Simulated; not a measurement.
# LaB3H: what a guessed cell relaxes into, part 4 of 4

Aim: relax a trial structure of LaB3H and see where it ends.

DFT PBE, scalar-relativistic, plane waves, PAW. The steps go on from the part before.

### Step 5. Relaxation on the finer mesh

The end of the coarse run is made exact in the group found at a tolerance of 0.06 Å and reduced to its primitive cell.

Input file input.yaml:

```yaml
crystal:
  lattice:
    - [3.0999094582, 0.0, 0.0]
    - [0.0, 3.7286186829, 0.0]
    - [0.0, 0.0, 4.8746352258]
  atoms:
    - { symbol: La, position: [0.0, 0.0, 0.5] }
    - { symbol: B, position: [0.5, 0.5, 0.1659651578] }
    - { symbol: B, position: [0.5, 0.5, 0.8340348422] }
    - { symbol: B, position: [0.0, 0.5, 0.0] }
    - { symbol: H, position: [0.0, 0.0, 0.0] }
basis:
  ecutwfc: 420
kpoints:
  mp_grid: { grid: [12, 10, 8] }
hamiltonian:
  xc: pbe
scf:
  occupations: { method: gaussian, width: 0.1 }
output:
  forces: true
  stress: true
  eigenvalues: true
  write_density: true
  write_potential: true
  elf: true
  volumetric_format: npy
relax:
  adjacent_minimum: "off"
  f_tol: 0.01
  max_steps: 80
  cell: { stress_tol: 0.05 }
```

Started as:

```bash
$ dft run input.yaml --threads 1 --pin off --max-ram 2560MiB --backend cpu --events-out ev --progress --plain --runs-dir out
```

Standard output:

```text
Warning: RAYON_NUM_THREADS=1 ignored (pool sized by the plan → 1); use --threads N
Engine: dft, aarch64-unknown-linux-gnu
Pseudopotentials: kind: paw
Pseudopotential: La, paw, valence charge 11, recommended cutoff 420 eV (normal), La.paw
Pseudopotential: B, paw, valence charge 3, recommended cutoff 420 eV (normal), B.paw
Pseudopotential: H, paw, valence charge 1, recommended cutoff 420 eV (normal), H.paw
Functional definition: PBE
  parameter kappa = 0.804
  parameter beta = 0.06672455060314922
  exchange = pbe_x(kappa = kappa, mu = beta*pi^2/3)
  correlation = pbe_c(beta = beta)
Crystal: 5 atoms, lattice volume = 56.343 Å³
Basis set: ecut = 420 eV, 1115 PW (Γ), exchange–correlation on 48×50×72 points (8 copies of the dense FFT grid, shifted against one another)
Bands: 16, of which v1, the nominal top of the filled ones, is band 11 counted from 1 (10 counted from 0)
Symmetry: 8 space group operations
Space group: Pmmm (ITA 47), of the structure as read, at distance tolerance 3.8e-5 Å
k-points: 210 of 960
Non-local potential: La, projectors of the file, l = 0: 3, l = 1: 2, l = 2: 2, l = 3: 3
Non-local potential: B, projectors of the file, l = 0: 2, l = 1: 2, l = 2: 1
Non-local potential: H, projectors of the file, l = 0: 2, l = 1: 1
PAW form: soft (Blöchl's): semilocal exchange-correlation on the pseudo side does not see the compensation charge
PAW one-centre angular grid: La, 590 points (default); XC on 64 Gauss nodes
PAW one-centre angular grid: B, 110 points (default); XC on 64 Gauss nodes
PAW one-centre angular grid: H, 110 points (default); XC on 64 Gauss nodes
Initial density: superposition of atomic densities (neutral atoms: chi_scale 0, normalization atom), corrected by the library's trained network
Initial wavefunctions: pseudopotential atomic-orbital guess
Functional: x = pbe(κ = 0.804, μ = 0.2195149727645171), c = pbe(β = 0.06672455060314922)
SCF iter   1: F=—  HF=-6732.638136 eV  |F-HF|=—  |Δ(HF+E_count)|=         —  Δρ=9.55e-3  dr2=1.03e-1  ethr=1.77e-3  ⟨swp⟩=4.3  Hψ=16139  notcnv=0
preconditioner: auto → Kerker (q_TF=auto, 2.314 Å⁻¹)  [metal: Δε(μ)=0.021 eV  Ē_g=10.386 eV  σ=0.100 eV  W_gap=0.12  n_scr=10 (ndim 8)  ℏωp=21.6 eV  f_vac=0.000  D(μ)=1.47/eV (n_scr^D=10)]
SCF iter   2: F=—  HF=-6732.622426 eV  |F-HF|=—  |Δ(HF+E_count)|=   1.57e-2  Δρ=5.11e-3  dr2=2.40e-2  ethr=4.90e-4  ⟨swp⟩=2.0  Hψ=5699  notcnv=0  defer=215
SCF iter   3: F=—  HF=-6732.618032 eV  |F-HF|=—  |Δ(HF+E_count)|=   4.39e-3  Δρ=1.02e-3  dr2=1.11e-3  ethr=1.14e-4  ⟨swp⟩=2.0  Hψ=4952  notcnv=0  defer=215
SCF iter   4: F=—  HF=-6732.617823 eV  |F-HF|=—  |Δ(HF+E_count)|=   2.09e-4  Δρ=2.84e-4  dr2=9.18e-5  ethr=5.31e-6  ⟨swp⟩=2.5  Hψ=4915  notcnv=0  defer=215
SCF iter   5: F=—  HF=-6732.617822 eV  |F-HF|=—  |Δ(HF+E_count)|=   1.40e-6  Δρ=8.10e-5  dr2=5.26e-6  ethr=4.37e-7  ⟨swp⟩=2.4  Hψ=4865  notcnv=0  defer=205
SCF iter   6: F=—  HF=-6732.617822 eV  |F-HF|=—  |Δ(HF+E_count)|=   7.74e-7  Δρ=1.85e-5  dr2=1.97e-7  ethr=2.50e-8  ⟨swp⟩=2.7  Hψ=5055  notcnv=0  defer=204
SCF iter   7: F=-6732.617823 eV  HF=-6732.617823 eV  |F-HF|=2.35e-9  |Δ(HF+E_count)|=   1.03e-7  Δρ=4.68e-6  dr2=1.91e-8  ethr=4.76e-10  ⟨swp⟩=12.8  Hψ=23930  notcnv=0
SCF 1 converged in 7 iterations: F = -6732.617823 eV  dr2 = 1.91e-8
relax step   1: F+E_penalty+E_count = -6732.61782251 eV  Δ(F+E_penalty+E_count) = +0.000e0 eV  max|allowed force component| = 6.634e-2 eV/Å  Δτ_max = 0.0000 Å  P = +0.194 GPa  Ω = 56.343 Å³  (7 SCF iters, dr2 threshold 1.00e-7 eV, accepted)
Crystal: 5 atoms, lattice volume = 55.308 Å³
Basis set: ecut = 420 eV, 1063 PW (Γ), exchange–correlation on 48×50×72 points (8 copies of the dense FFT grid, shifted against one another)
Initial density: handed on by an earlier stage of this run
Initial wavefunctions: those handed on with the density
iter 1 solved again at ethr=2.97e-5 eV; its pass at ethr=3.10e-3 eV (dr2=6.24e-3 eV) is discarded
SCF iter   1: F=—  HF=-6732.625202 eV  |F-HF|=—  |Δ(HF+E_count)|=         —  Δρ=2.45e-3  dr2=6.37e-3  ethr=2.97e-5  ⟨swp⟩=1.3  Hψ=27739  notcnv=0
preconditioner: auto → Kerker (q_TF=auto, 2.322 Å⁻¹)  [metal: Δε(μ)=0.003 eV  Ē_g=10.534 eV  σ=0.100 eV  W_gap=0.02  n_scr=10 (ndim 8)  ℏωp=21.8 eV  f_vac=0.000  D(μ)=1.95/eV (n_scr^D=14)]
SCF iter   2: F=—  HF=-6732.624007 eV  |F-HF|=—  |Δ(HF+E_count)|=   1.20e-3  Δρ=1.36e-3  dr2=2.24e-3  ethr=2.97e-5  ⟨swp⟩=1.2  Hψ=3397  notcnv=0
SCF iter   3: F=—  HF=-6732.623390 eV  |F-HF|=—  |Δ(HF+E_count)|=   6.17e-4  Δρ=3.80e-4  dr2=1.35e-4  ethr=1.07e-5  ⟨swp⟩=2.3  Hψ=4465  notcnv=0
SCF iter   4: F=—  HF=-6732.623372 eV  |F-HF|=—  |Δ(HF+E_count)|=   1.76e-5  Δρ=1.12e-4  dr2=1.20e-5  ethr=6.43e-7  ⟨swp⟩=2.4  Hψ=5027  notcnv=0
SCF iter   5: F=-6732.623374 eV  HF=-6732.623374 eV  |F-HF|=3.13e-7  |Δ(HF+E_count)|=   1.34e-6  Δρ=2.75e-5  dr2=3.39e-7  ethr=2.38e-9  ⟨swp⟩=9.5  Hψ=28061  notcnv=0
the search or the solves at the SCF's close seem to have found levels that the self-consistency loop had missed (the run counts 1). By its estimate they hold under 1e-12 electrons; where the run keeps them, the occupations were computed again with them
SCF 2 converged in 5 iterations: F = -6732.623374 eV  dr2 = 3.39e-7
relax step   2: F+E_penalty+E_count = -6732.62337392 eV  Δ(F+E_penalty+E_count) = -5.551e-3 eV  max|allowed force component| = 5.372e-3 eV/Å  Δτ_max = 0.0031 Å  P = +1.617 GPa  Ω = 55.308 Å³  energy of the carried Pulay correction = +1.074e-3 eV  (5 SCF iters, dr2 threshold 5.00e-7 eV, accepted)
Crystal: 5 atoms, lattice volume = 56.062 Å³
Basis set: ecut = 420 eV, 1091 PW (Γ), exchange–correlation on 48×50×72 points (8 copies of the dense FFT grid, shifted against one another)
iter 1 solved again at ethr=3.90e-6 eV; its pass at ethr=3.10e-3 eV (dr2=8.19e-4 eV) is discarded
SCF iter   1: F=—  HF=-6732.626788 eV  |F-HF|=—  |Δ(HF+E_count)|=         —  Δρ=1.15e-3  dr2=8.33e-4  ethr=3.90e-6  ⟨swp⟩=2.0  Hψ=26164  notcnv=0
preconditioner: auto → Kerker (q_TF=auto, 2.316 Å⁻¹)  [metal: Δε(μ)=0.006 eV  Ē_g=10.477 eV  σ=0.100 eV  W_gap=0.03  n_scr=10 (ndim 8)  ℏωp=21.6 eV  f_vac=0.000  D(μ)=1.85/eV (n_scr^D=14)]
SCF iter   2: F=—  HF=-6732.626656 eV  |F-HF|=—  |Δ(HF+E_count)|=   1.31e-4  Δρ=6.10e-4  dr2=1.95e-4  ethr=3.90e-6  ⟨swp⟩=1.2  Hψ=3459  notcnv=0
SCF iter   3: F=—  HF=-6732.626624 eV  |F-HF|=—  |Δ(HF+E_count)|=   3.27e-5  Δρ=1.14e-4  dr2=9.33e-6  ethr=9.27e-7  ⟨swp⟩=2.4  Hψ=4534  notcnv=0
SCF iter   4: F=—  HF=-6732.626624 eV  |F-HF|=—  |Δ(HF+E_count)|=   3.06e-7  Δρ=2.99e-5  dr2=9.66e-7  ethr=4.44e-8  ⟨swp⟩=2.1  Hψ=4912  notcnv=0
SCF iter   5: F=-6732.626624 eV  HF=-6732.626624 eV  |F-HF|=9.56e-9  |Δ(HF+E_count)|=   1.61e-7  Δρ=8.26e-6  dr2=4.32e-8  ethr=2.38e-9  ⟨swp⟩=10.2  Hψ=25425  notcnv=0
SCF 3 converged in 5 iterations: F = -6732.626624 eV  dr2 = 4.32e-8
relax step   3: F+E_penalty+E_count = -6732.62662419 eV  Δ(F+E_penalty+E_count) = -3.250e-3 eV  max|allowed force component| = 4.352e-2 eV/Å  Δτ_max = 0.0067 Å  P = +0.026 GPa  Ω = 56.062 Å³  energy of the carried Pulay correction = +2.897e-4 eV  (5 SCF iters, dr2 threshold 5.00e-7 eV, accepted)
Crystal: 5 atoms, lattice volume = 56.050 Å³
iter 1 solved again at ethr=1.79e-7 eV; its pass at ethr=3.10e-3 eV (dr2=3.76e-5 eV) is discarded
SCF iter   1: F=—  HF=-6732.626696 eV  |F-HF|=—  |Δ(HF+E_count)|=         —  Δρ=2.08e-4  dr2=3.65e-5  ethr=1.79e-7  ⟨swp⟩=2.5  Hψ=25085  notcnv=0
preconditioner: auto → Kerker (q_TF=auto, 2.317 Å⁻¹)  [metal: Δε(μ)=0.012 eV  Ē_g=10.482 eV  σ=0.100 eV  W_gap=0.07  n_scr=10 (ndim 8)  ℏωp=21.6 eV  f_vac=0.000  D(μ)=1.88/eV (n_scr^D=14)]
SCF iter   2: F=—  HF=-6732.626691 eV  |F-HF|=—  |Δ(HF+E_count)|=   4.74e-6  Δρ=9.83e-5  dr2=8.10e-6  ethr=1.74e-7  ⟨swp⟩=2.2  Hψ=4246  notcnv=0
SCF iter   3: F=—  HF=-6732.626688 eV  |F-HF|=—  |Δ(HF+E_count)|=   2.40e-6  Δρ=2.22e-5  dr2=3.67e-7  ethr=3.86e-8  ⟨swp⟩=2.1  Hψ=4565  notcnv=0
SCF iter   4: F=-6732.626688 eV  HF=-6732.626688 eV  |F-HF|=1.52e-8  |Δ(HF+E_count)|=   5.67e-8  Δρ=7.25e-6  dr2=4.96e-8  ethr=5.64e-10  ⟨swp⟩=9.8  Hψ=24569  notcnv=0
SCF 4 converged in 4 iterations: F = -6732.626688 eV  dr2 = 4.96e-8
relax step   4: F+E_penalty+E_count = -6732.62668831 eV  Δ(F+E_penalty+E_count) = -6.413e-5 eV  max|allowed force component| = 1.607e-2 eV/Å  Δτ_max = 0.0012 Å  P = +0.028 GPa  Ω = 56.050 Å³  energy of the carried Pulay correction = +3.022e-4 eV  (4 SCF iters, dr2 threshold 1.18e-7 eV, accepted)
Crystal: 5 atoms, lattice volume = 56.052 Å³
iter 1 solved again at ethr=3.46e-8 eV; its pass at ethr=3.10e-3 eV (dr2=7.27e-6 eV) is discarded
SCF iter   1: F=—  HF=-6732.626692 eV  |F-HF|=—  |Δ(HF+E_count)|=         —  Δρ=8.43e-5  dr2=7.54e-6  ethr=3.46e-8  ⟨swp⟩=1.2  Hψ=22465  notcnv=0
preconditioner: auto → Kerker (q_TF=auto, 2.316 Å⁻¹)  [metal: Δε(μ)=0.013 eV  Ē_g=10.481 eV  σ=0.100 eV  W_gap=0.07  n_scr=10 (ndim 8)  ℏωp=21.6 eV  f_vac=0.000  D(μ)=1.88/eV (n_scr^D=14)]
SCF iter   2: F=—  HF=-6732.626694 eV  |F-HF|=—  |Δ(HF+E_count)|=   1.96e-6  Δρ=3.96e-5  dr2=1.34e-6  ethr=3.46e-8  ⟨swp⟩=2.2  Hψ=4069  notcnv=0
SCF iter   3: F=—  HF=-6732.626693 eV  |F-HF|=—  |Δ(HF+E_count)|=   4.18e-7  Δρ=8.31e-6  dr2=4.82e-8  ethr=6.39e-9  ⟨swp⟩=2.0  Hψ=4639  notcnv=0
SCF iter   4: F=-6732.626693 eV  HF=-6732.626693 eV  |F-HF|=2.84e-10  |Δ(HF+E_count)|=   1.30e-8  Δρ=2.08e-6  dr2=3.18e-9  ethr=7.69e-11  ⟨swp⟩=7.9  Hψ=18161  notcnv=0
SCF 5 converged in 4 iterations: F = -6732.626693 eV  dr2 = 3.18e-9
relax step   5: F+E_penalty+E_count = -6732.62669326 eV  Δ(F+E_penalty+E_count) = -4.946e-6 eV  max|allowed force component| = 1.485e-3 eV/Å  Δτ_max = 0.0004 Å  P = +0.004 GPa  Ω = 56.052 Å³  energy of the carried Pulay correction = +3.003e-4 eV  (4 SCF iters, dr2 threshold 1.61e-8 eV, accepted)
Initial wavefunctions: pseudopotential atomic-orbital guess (no wavefunctions were taken with the density)
iter 1 solved again at ethr=6.38e-8 eV; its pass at ethr=3.10e-3 eV (dr2=1.34e-5 eV) is discarded
SCF iter   1: F=—  HF=-6732.626686 eV  |F-HF|=—  |Δ(HF+E_count)|=         —  Δρ=4.99e-5  dr2=8.69e-8  ethr=6.38e-8  ⟨swp⟩=3.6  Hψ=26172  notcnv=0
preconditioner: auto → Kerker (q_TF=auto, 2.316 Å⁻¹)  [metal: Δε(μ)=0.012 eV  Ē_g=10.482 eV  σ=0.100 eV  W_gap=0.07  n_scr=10 (ndim 8)  ℏωp=21.6 eV  f_vac=0.000  D(μ)=1.88/eV (n_scr^D=14)]
SCF iter   2: F=—  HF=-6732.626692 eV  |F-HF|=—  |Δ(HF+E_count)|=   6.25e-6  Δρ=2.62e-5  dr2=2.64e-8  ethr=4.14e-10  ⟨swp⟩=2.0  Hψ=5486  notcnv=0
SCF iter   3: F=—  HF=-6732.626693 eV  |F-HF|=—  |Δ(HF+E_count)|=   1.15e-6  Δρ=8.71e-7  dr2=2.13e-10  ethr=1.26e-10  ⟨swp⟩=2.0  Hψ=4819  notcnv=0
SCF iter   4: F=—  HF=-6732.626693 eV  |F-HF|=—  |Δ(HF+E_count)|=  9.86e-10  Δρ=2.96e-7  dr2=5.58e-11  ethr=1.00e-12  ⟨swp⟩=7.3  Hψ=17583  notcnv=0
SCF iter   5: F=-6732.626693 eV  HF=-6732.626693 eV  |F-HF|=3.64e-12  |Δ(HF+E_count)|=  5.28e-11  Δρ=7.11e-8  dr2=3.33e-12  ethr=1.00e-12  ⟨swp⟩=5.5  Hψ=13299  notcnv=0
SCF 6 converged in 5 iterations: F = -6732.626693 eV  dr2 = 3.33e-12
relax step   6: F+E_penalty+E_count = -6732.62669309 eV  Δ(F+E_penalty+E_count) = +1.652e-7 eV  max|allowed force component| = 1.363e-3 eV/Å  Δτ_max = 0.0000 Å  P = +0.003 GPa  Ω = 56.052 Å³  stress off target by 4.89e-2 GPa  SCF on the basis re-selected at this cell (its energy is not comparable with the rows above)  (5 SCF iters)
basis re-selected at this cell: Δ(F+E_penalty+E_count) = +1.652e-7 eV, ΔP = -0.002 GPa vs the last step (what re-selecting the basis moved, of the pressure what is left beyond the Pulay correction that the steps carried, after the strain that the cell walked since its last selection, with what the two solves' SCF thresholds leave and, on support functions, any second-order correction that the steps lacked; it is no measure of the basis error at this ecutwfc). This SCF's stress stands 4.89e-2 GPa from its target on what of the cell is left free (relax.cell.stress_tol is 5.00e-2 GPa) and its largest allowed force component is 1.36e-3 eV/Å (relax.f_tol is 1.00e-2 eV/Å): within both
SCF converged after 5 iterations
Free energy (F): -6732.626693 eV
Harris-Foulkes:  -6732.626693 eV  (|F-HF|=3.64e-12)
Internal energy: -6732.617289 eV  (E = F + TS)
E sigma→0 (E₀):  -6732.621991 eV
Entropy (-TS):   -0.009404 eV (-1.881 meV/atom)
Fermi energy:    10.900592 eV
--- Per-component energies (eV) ---
  E_band       = 7.673788
  E_kinetic    = 349.671079
  E_local      = -335.467360  (includes V_loc(G=0)·N_el)
  E_nonlocal   = 133.181947
  E_hartree    = 103.004325
  E_xc         = -244.172769
  E_vxc        = -273.051462  (∫ρ·V_xc dr)
  E_paw        = -5653.265691  (= ΣΔE_a)
  E_vpaw       = -72.668013  (= ΣTr[D̂ρ^β])
  E_aug_tail   = -0.001065  (compensation charges beyond the density's cutoff)
  E_ewald      = -1085.567756
  E_smearing   = -0.009404  (= −TS)
  E_closure    = -0.000000  (closes the sum)
  Σ components = -6732.626693   (vs F -6732.626693, Δ=0.00e0)
--- Forces (eV/Å), atoms counted from 1 ---
  atom   1  La     0.00000000     0.00000000     0.00000000
  atom   2  B      0.00000000     0.00000000     0.00136289
  atom   3  B     -0.00000000    -0.00000000    -0.00136289
  atom   4  B      0.00000000     0.00000000     0.00000000
  atom   5  H      0.00000000     0.00000000     0.00000000
  max |Σ_I F_I| component: 7.89e-31 eV/Å
--- Stress (GPa, compression-positive) ---
        0.029116      -0.000000      -0.000000
       -0.000000      -0.048897       0.000000
       -0.000000       0.000000       0.027541
  P = ⅓ Tr σ = 0.0026 GPa (0.026 kbar)
--- Band table (eV; the first three rows and the last of 210) ---
  k-point 0: bands = ["-21.2005", "-5.1849", "-4.5681", "-3.4836", "-1.9055", "6.4057", "6.7674", "7.0850", "8.0569", "8.2320", "10.3853", "11.9814", "13.1115", "13.4298", "13.8618", "13.9773"]
  k-point 1: bands = ["-21.1996", "-5.2673", "-4.5650", "-3.4821", "-1.7517", "5.8072", "6.7483", "7.5645", "7.9216", "8.5430", "10.4103", "12.2336", "13.0539", "13.4540", "13.7375", "13.8688"]
  k-point 2: bands = ["-21.1976", "-5.4451", "-4.5577", "-3.4785", "-1.3884", "5.0360", "6.7028", "7.6411", "8.1478", "9.2722", "10.4763", "12.7551", "12.8178", "13.2991", "13.5434", "13.7639"]
  k-point 209: bands = ["-20.6631", "-6.2410", "-5.0893", "-4.6532", "0.6627", "2.1560", "5.7882", "6.5477", "7.1947", "8.2224", "10.9639", "12.9999", "13.8134", "13.8389", "14.1123", "14.3722"]
--- Relaxed structure (5 steps of the walk, 5 accepted, 1 SCFs on fresh bases) ---
  F+E_penalty+E_count = -6732.62669309 eV   max|allowed force component| = 1.363e-3 eV/Å   (the final SCF, on the basis selected at the relaxed cell)
  cell:  # Å, volume = 56.0515 Å³
    - [3.1279566019302734, 8.098037883360849e-33, -2.0853577850209814e-18]
    - [9.553128042608813e-33, 3.6648239792093795, 4.144371724367059e-33]
    - [-3.2792436857695103e-18, 5.4181728180089605e-33, 4.889604445106794]
  atoms:
    - { symbol: La, position: [0.0, 3.0265218107841675e-36, 0.49999999999999994] }
    - { symbol: B, position: [0.49999999999999994, 0.49999999999999994, 0.16554955345014122] }
    - { symbol: B, position: [0.49999999999999994, 0.49999999999999994, 0.8344504465498586] }
    - { symbol: B, position: [-1.1649110060856433e-35, 0.49999999999999994, 3.558673409643926e-20] }
    - { symbol: H, position: [1.066925002188307e-34, -2.0176812071894063e-37, 3.5586734096439255e-20] }
```

Wall time 2.5 min (1 thread of Arm Neoverse N1, shared host); peak memory 0.47 GiB.

Step by step:

| step | energy from step 1 (eV/cell) | largest force component (eV/Å) | pressure (GPa) | volume (Å³) |
| --- | --- | --- | --- | --- |
| 1 | 0.0000 | 0.0663 | 0.19 | 56.34 |
| 2 | -0.0056 | 0.0054 | 1.62 | 55.31 |
| 3 | -0.0088 | 0.0435 | 0.03 | 56.06 |
| 4 | -0.0089 | 0.0161 | 0.03 | 56.05 |
| 5 | -0.0089 | 0.0015 | 0.00 | 56.05 |
| 6 | -0.0089 | 0.0014 | 0.00 | 56.05 |

Step 1 is the start. Step 6 repeats the geometry before it on a plane-wave basis chosen anew for that cell, so its energy need not be comparable with the rows above.

|  | before | after | change |
| --- | --- | --- | --- |
| a (Å) | 3.100 | 3.128 | +0.9 % |
| b (Å) | 3.729 | 3.665 | -1.7 % |
| c (Å) | 4.875 | 4.890 | +0.3 % |
| volume (Å³/atom) | 11.27 | 11.21 | -0.5 % |
| shortest distance (Å) | 1.618 | 1.619 | +0.1 % |
| space group (0.01 Å) | Pmmm | Pmmm | same |

The run keeps the 8 symmetry operations of the start, so it could not have lowered the symmetry.

Density in a lattice plane of the grid's cell (edges 3.66 and 4.89 Å, at 0.000 of the third edge), which holds La and B and H.

Values in e/Å³, 12 rows by 8 columns:
```
0.60 0.36 0.29 0.52 0.66 0.52 0.29 0.36
0.22 0.18 0.19 0.34 0.46 0.34 0.19 0.18
0.38 0.28 0.17 0.19 0.23 0.19 0.17 0.28
1.31 0.96 0.35 0.14 0.12 0.14 0.35 0.96
1.59 1.62 0.78 0.15 0.08 0.15 0.78 1.62
1.39 1.64 1.01 0.17 0.07 0.17 1.01 1.64
1.59 1.62 0.78 0.15 0.08 0.15 0.78 1.62
1.31 0.96 0.35 0.14 0.12 0.14 0.35 0.96
0.38 0.28 0.17 0.19 0.23 0.19 0.17 0.28
0.22 0.18 0.19 0.34 0.46 0.34 0.19 0.18
0.60 0.36 0.29 0.52 0.66 0.52 0.29 0.36
1.69 0.58 0.35 0.50 0.26 0.50 0.35 0.58
```
Columns run along the first of these edges and rows up along the second, over one cell in 8 and 12 even steps from the bottom left corner. Atoms in the plane (fractional): La at (0.00, 0.50), B at (0.50, 0.00), H at (1.00, 0.00).

ELF in the same plane.

Values, 12 rows by 8 columns:
```
0.97 0.78 0.45 0.41 0.27 0.41 0.45 0.78
0.34 0.23 0.26 0.58 0.69 0.58 0.26 0.23
0.39 0.23 0.11 0.31 0.50 0.31 0.11 0.23
0.84 0.78 0.35 0.11 0.19 0.11 0.35 0.78
0.39 0.73 0.75 0.12 0.05 0.12 0.75 0.73
0.02 0.51 0.83 0.18 0.03 0.18 0.83 0.51
0.39 0.73 0.75 0.12 0.05 0.12 0.75 0.73
0.84 0.78 0.35 0.11 0.19 0.11 0.35 0.78
0.39 0.23 0.11 0.31 0.50 0.31 0.11 0.23
0.34 0.23 0.26 0.58 0.69 0.58 0.26 0.23
0.97 0.78 0.45 0.41 0.27 0.41 0.45 0.78
1.00 0.91 0.52 0.14 0.02 0.14 0.52 0.91
```
Columns run along the first of these edges and rows up along the second, over one cell in 8 and 12 even steps from the bottom left corner. Atoms in the plane (fractional): La at (0.00, 0.50), B at (0.50, 0.00), H at (1.00, 0.00).

Both are smooth fields of the valence electrons: close to the nuclei they are not physical.

The highest ELF values outside the cores: 1.00 at H; 0.88 beside B, off the lines to its neighbours, 0.8 Å from B; 0.84 on the B–B line, 0.9 Å from B.

### Step 6. Variant: xc rpbe, dispersion d3bjatm

Input file input.yaml:

```yaml
crystal:
  lattice:
    - [3.1279566019, 0.0, 0.0]
    - [0.0, 3.6648239792, 0.0]
    - [0.0, 0.0, 4.8896044451]
  atoms:
    - { symbol: La, position: [0.0, 0.0, 0.5] }
    - { symbol: B, position: [0.5, 0.5, 0.1655495535] }
    - { symbol: B, position: [0.5, 0.5, 0.8344504465] }
    - { symbol: B, position: [0.0, 0.5, 0.0] }
    - { symbol: H, position: [0.0, 0.0, 0.0] }
basis:
  ecutwfc: 420
kpoints:
  mp_grid: { grid: [12, 10, 8] }
hamiltonian:
  xc: rpbe
  dispersion: d3bjatm
scf:
  occupations: { method: gaussian, width: 0.1 }
output:
  forces: true
  eigenvalues: true
  stress: true
```

Started as:

```bash
$ dft run input.yaml --threads 1 --pin off --max-ram 2560MiB --backend cpu --events-out ev --progress --plain --runs-dir out
```

Standard output, shortened:

```text
Warning: RAYON_NUM_THREADS=1 ignored (pool sized by the plan → 1); use --threads N
[...]
[... 4 set-up lines as earlier in the session ...]
Functional definition: RPBE
[...]
Crystal: 5 atoms, lattice volume = 56.052 Å³
[...]
  atom   5  H     -0.00000000     0.00000000     0.00000000
[...]
--- Stress (GPa, compression-positive) ---
      -16.080425       0.000000       0.000000
        0.000000     -21.357103       0.000000
        0.000000       0.000000     -19.180466
  P = ⅓ Tr σ = -18.8727 GPa (-188.727 kbar)
--- Band table (eV; the first three rows and the last of 210) ---
  k-point 0: bands = ["-21.1275", "-5.1188", "-4.5112", "-3.4307", "-1.8691", "6.4554", "6.8608", "7.1700", "8.1525", "8.3086", "10.4825", "12.0752", "13.2006", "13.5182", "13.9530", "14.0665"]
[...]
```

It took 22 s on 1 thread of Arm Neoverse N1, shared host; peak memory 0.44 GiB.

```csv
run,ending,energy change,pressure (GPa),gap (eV),force (eV/Å),cycles,time
step 5,converged,-,0.0,0.00,0.00,-,2.5 min
variant,converged,not comparable,-18.9,0.00,0.38,7,22 s
```

Total energies don't compare across a change of functional; the pressure goes from 0.0 to -18.9 GPa and the largest force goes from 0.00 to 0.38 eV/Å. The dispersion term changed too.

### Step 7. Outcome

The summary covers parts 1 to 4. Changes of volume or cell count from the first structure of part 1.

```
                                                              quantity                                                                      value
                                symmetry at the end (tolerance 0.05 Å)                                                  space group Pmmm (No. 47)
                                                     conventional cell  a = 3.128 Å, b = 3.665 Å, c = 4.890 Å, α = 90.00°, β = 90.00°, γ = 90.00°
                                                                volume                                                              11.21 Å³/atom
energy over the elements (uncorrected; H, N, O, F and Cl as molecules)                                                              +0.22 eV/atom
                                                       gap on the mesh                                                               none (metal)
```

The space group Pmmm (No. 47) is kept, and the volume per atom grows by 41.9 % from the first guess. With a positive formation energy it can't be a ground state. No finished test with a distortion of lower symmetry is shown, so the end may be a saddle point. The runs treat La without spin-orbit coupling.
